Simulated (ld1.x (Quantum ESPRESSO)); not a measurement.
# A TM potential for Bi, from input to tests

Do these settings give a usable potential? It is generated, then checked for transferability, scattering, ghosts and hardness.

Method: ld1.x (Quantum ESPRESSO) 7.5, PBE, scalar-relativistic.

**1. The atom and the settings**

Typed settings, in words:

| Item | Value |
| --- | --- |
| element | bismuth (Bi, Z = 83) |
| type | norm-conserving Troullier–Martins (Kleinman–Bylander form) |
| frozen core | [Xe] |
| valence charge | 29 |
| reference configuration | 4f14 5d10 6s2 6p2.5 (charge +0.5) |
| partial waves | 6s (bound): rc 1.75 bohr; 6p (bound): rc 1.95 bohr; 5d (bound): rc 1.85 bohr; 4f (bound): rc 0.50 bohr |
| local potential | all-electron potential smoothed inside 0.45 bohr (lloc = -1) |
| core correction | not asked for |

An earlier all-electron run gives the scale for the radii.

All-electron outer shells of the reference configuration (PBE, scalar-relativistic, ld1.x):

| shell | level (eV) | outermost node (bohr) | outermost maximum (bohr) |
| --- | --- | --- | --- |
| 5s | -161.67 | 0.44 | 0.77 |
| 4f | -156.48 | – | 0.34 |
| 5p | -99.74 | 0.48 | 0.86 |
| 5d | -30.95 | 0.51 | 1.03 |
| 6s | -18.15 | 0.98 | 1.86 |
| 6p | -7.87 | 1.14 | 2.41 |

**2. Generation**

Bi.in reads:

```
 &input
   title='Bi', zed=83., rel=1, dft='PBE', iswitch=3,
   config='[Xe] 4f14 5d10 6s2 6p2.5',
   nld=4, rlderiv=2.15, eminld=-14.0, emaxld=5.0, deld=0.04
 /
 &inputp
   pseudotype=2, tm=.true., lloc=-1, rcloc=0.45,
   nlcc=.false.,
   file_pseudopw='Bi.UPF', file_wfcaegen='ae.wfc', file_wfcncgen='nc.wfc', file_beta='beta', file_chi='chi'
 /
4
6S  1  0   2.00   0.00  1.75  1.75  0.0
6P  2  1   2.50   0.00  1.95  1.95  0.0
5D  3  2  10.00   0.00  1.85  1.85  0.0
4F  4  3  14.00   0.00  0.50  0.50  0.0
 &test
   configts(1)='4f14 5d10 6s2 6p2.5'
 /
```

On the command line:

```
ld1.x < Bi.in > Bi.out
```

Output in Bi.out (without the banner and most projector matrices):

```text
     Program LD1 v.7.5
     --------------------------- All-electron run ----------------------------

     Bi
     scalar relativistic calculation

     atomic number is 83.00
     dft =PBE   lsd =0 sic =0 latt =0  beta=0.20 tr2=1.0E-14
     Exchange-correlation= PBE
                           (   1   4   3   4   0   0   0)
     mesh =1283 r(mesh) = 100.09897 a.u. xmin = -7.00 dx = 0.01250
     1 Ry =  13.60569312 eV, c = 137.03599908

     n l     nl                  e(Ry)          e(Ha)          e(eV)
     1 0     1S 1( 2.00)     -6665.7943     -3332.8971    -90692.7514
     2 0     2S 1( 2.00)     -1197.8747      -598.9374    -16297.9162
     2 1     2P 1( 6.00)     -1024.4492      -512.2246    -13938.3418
     3 0     3S 1( 2.00)      -289.3703      -144.6852     -3937.0838
     3 1     3P 1( 6.00)      -239.8383      -119.9191     -3263.1658
     4 0     4S 1( 2.00)       -66.6408       -33.3204      -906.6948
     4 1     4P 1( 6.00)       -50.4166       -25.2083      -685.9523
     3 2     3D 1(10.00)      -190.1698       -95.0849     -2587.3913
     5 0     5S 1( 2.00)       -11.8828        -5.9414      -161.6740
     5 1     5P 1( 6.00)        -7.3309        -3.6655       -99.7425
     4 2     4D 1(10.00)       -31.8947       -15.9474      -433.9500
     4 3     4F 1(14.00)       -11.5012        -5.7506      -156.4823
     5 2     5D 1(10.00)        -2.2751        -1.1376       -30.9549
     6 0     6S 1( 2.00)        -1.3338        -0.6669       -18.1471
     6 1     6P 1( 2.50)        -0.5786        -0.2893        -7.8724

     final scf error:  9.6E-15 reached in  23 iterations

     Etot =  -43061.323869 Ry,  -21530.661935 Ha, -585879.158033 eV

     Ekin =   48864.421952 Ry,   24432.210976 Ha,  664834.329707 eV
     Encl = -107638.076013 Ry,  -53819.038006 Ha,-1464490.630581 eV
     Eh   =   16501.220726 Ry,    8250.610363 Ha,  224510.545353 eV
     Exc  =    -788.890534 Ry,    -394.445267 Ha,  -10733.402512 eV

     normalization and overlap integrals

     s(1S/1S) =  1.000000  <r> =   0.0158  <r2> =    0.0003  r(max) =   0.0096
     s(2S/2S) =  1.000000  <r> =   0.0665  <r2> =    0.0052  r(max) =   0.0561
     s(2P/2P) =  1.000000  <r> =   0.0605  <r2> =    0.0045  r(max) =   0.0471
     s(3S/3S) =  1.000000  <r> =   0.1716  <r2> =    0.0337  r(max) =   0.1582
     s(3P/3P) =  1.000000  <r> =   0.1737  <r2> =    0.0350  r(max) =   0.1582
     s(4S/4S) =  1.000000  <r> =   0.3770  <r2> =    0.1603  r(max) =   0.3565
     s(4P/4P) =  1.000000  <r> =   0.4026  <r2> =    0.1841  r(max) =   0.3748
     s(3D/3D) =  1.000000  <r> =   0.1575  <r2> =    0.0290  r(max) =   0.1295
     s(5S/5S) =  1.000000  <r> =   0.8309  <r2> =    0.7730  r(max) =   0.7739
     s(5P/5P) =  1.000000  <r> =   0.9481  <r2> =    1.0129  r(max) =   0.8553
     s(4D/4D) =  1.000000  <r> =   0.4225  <r2> =    0.2059  r(max) =   0.3795
     s(4F/4F) =  1.000000  <r> =   0.4410  <r2> =    0.2321  r(max) =   0.3434
     s(5D/5D) =  1.000000  <r> =   1.2332  <r2> =    1.7607  r(max) =   1.0316
     s(6S/6S) =  1.000000  <r> =   2.1485  <r2> =    5.2147  r(max) =   1.8564
     s(6P/6P) =  1.000000  <r> =   2.9163  <r2> =    9.7559  r(max) =   2.4137

     ------------------------ End of All-electron run ------------------------

     --------------------- Generating NC pseudopotential ---------------------

      Generating local potential from pseudized AE potential:
      Matching radius rcloc =   0.4500

      Local pseudo, rcloc= 0.452 Estimated cut-off energy=   118.65 Ry

      Wfc   6S  rcut= 1.744  Using Troullier-Martins method

      Wfc   6P  rcut= 1.927  Using Troullier-Martins method

      Wfc   5D  rcut= 1.833  Using Troullier-Martins method

      Wfc   4F  rcut= 0.500  Using Troullier-Martins method

     ------------------- End of pseudopotential generation -------------------

     [... the all-electron block is printed once more ...]


     Computing logarithmic derivative in   2.14348
     Computing logarithmic derivative in   2.14348
     Computing the partial wave expansion
     R is outside the sphere for l=    0 j= 0.00
     R is outside the sphere for l=    1 j= 0.00
     R is outside the sphere for l=    2 j= 0.00
     R is outside the sphere for l=    3 j= 0.00

     ---------------------- Testing the pseudopotential ----------------------

     Bi
     scalar relativistic calculation

     atomic number is 83.00   valence charge is 29.00
     dft =PBE   lsd =0 sic =0 latt =0  beta=0.20 tr2=1.0E-14
     mesh =1283 r(mesh) = 100.09897 xmin = -7.00 dx = 0.01250

     n l     nl             e AE (Ry)        e PS (Ry)    De AE-PS (Ry)
     4 3     4F   1(14.00)      -11.50124      -11.49972       -0.00152
     3 2     5D   1(10.00)       -2.27515       -2.27515        0.00001
     1 0     6S   1( 2.00)       -1.33379       -1.33379        0.00000
     2 1     6P   1( 2.50)       -0.57861       -0.57861       -0.00000

     eps = 8.7E-15  iter = 19

     Etot =  -43061.323869 Ry,  -21530.661935 Ha, -585879.158033 eV
     Etotps =  -997.224810 Ry,    -498.612405 Ha,  -13567.934739 eV

     Ekin =    1688.449760 Ry,     844.224880 Ha,   22972.529286 eV
     Encl =   -3236.377264 Ry,   -1618.188632 Ha,  -44033.155889 eV
     Ehrt =     830.868555 Ry,     415.434278 Ha,   11304.542590 eV
     Ecxc =     -70.491401 Ry,     -35.245701 Ha,    -959.084370 eV
     Epseu=    -209.674460 Ry,    -104.837230 Ha,   -2852.766357 eV

     ---------------------- End of pseudopotential test ----------------------
```

Wall time 5.1 s (1 thread of Intel Xeon Platinum 8488C, shared host). This counts the later configuration tests of the new file too.

All-electron and pseudo partial waves u(r) = r·R(r), from the program's wave files:

```
r (bohr)    6s AE   6s PS
   0.098  -0.1302  0.0179
   0.195   0.0199  0.0364
   0.292   0.2664  0.0562
   0.390   0.1089  0.0785
   0.488  -0.1714  0.1038
   0.585  -0.3584  0.1329
   0.682  -0.4045  0.1670
   0.780  -0.3334  0.2077
   0.878  -0.1899  0.2559
   0.975  -0.0164  0.3116
   1.072   0.1599  0.3756
   1.170   0.3237  0.4477
   1.268   0.4638  0.5242
   1.365   0.5761  0.5997
   1.463   0.6632  0.6696
   1.560   0.7252  0.7261
   1.658   0.7664  0.7664
   1.755   0.7889  0.7889
   1.852   0.7968  0.7968
   1.950   0.7925  0.7925
   2.047   0.7786  0.7786
   2.145   0.7571  0.7571
   2.242   0.7304  0.7304
   2.340   0.6993  0.6993
   2.438   0.6655  0.6655
   2.535   0.6304  0.6304
```

[end of part 1 of 2]
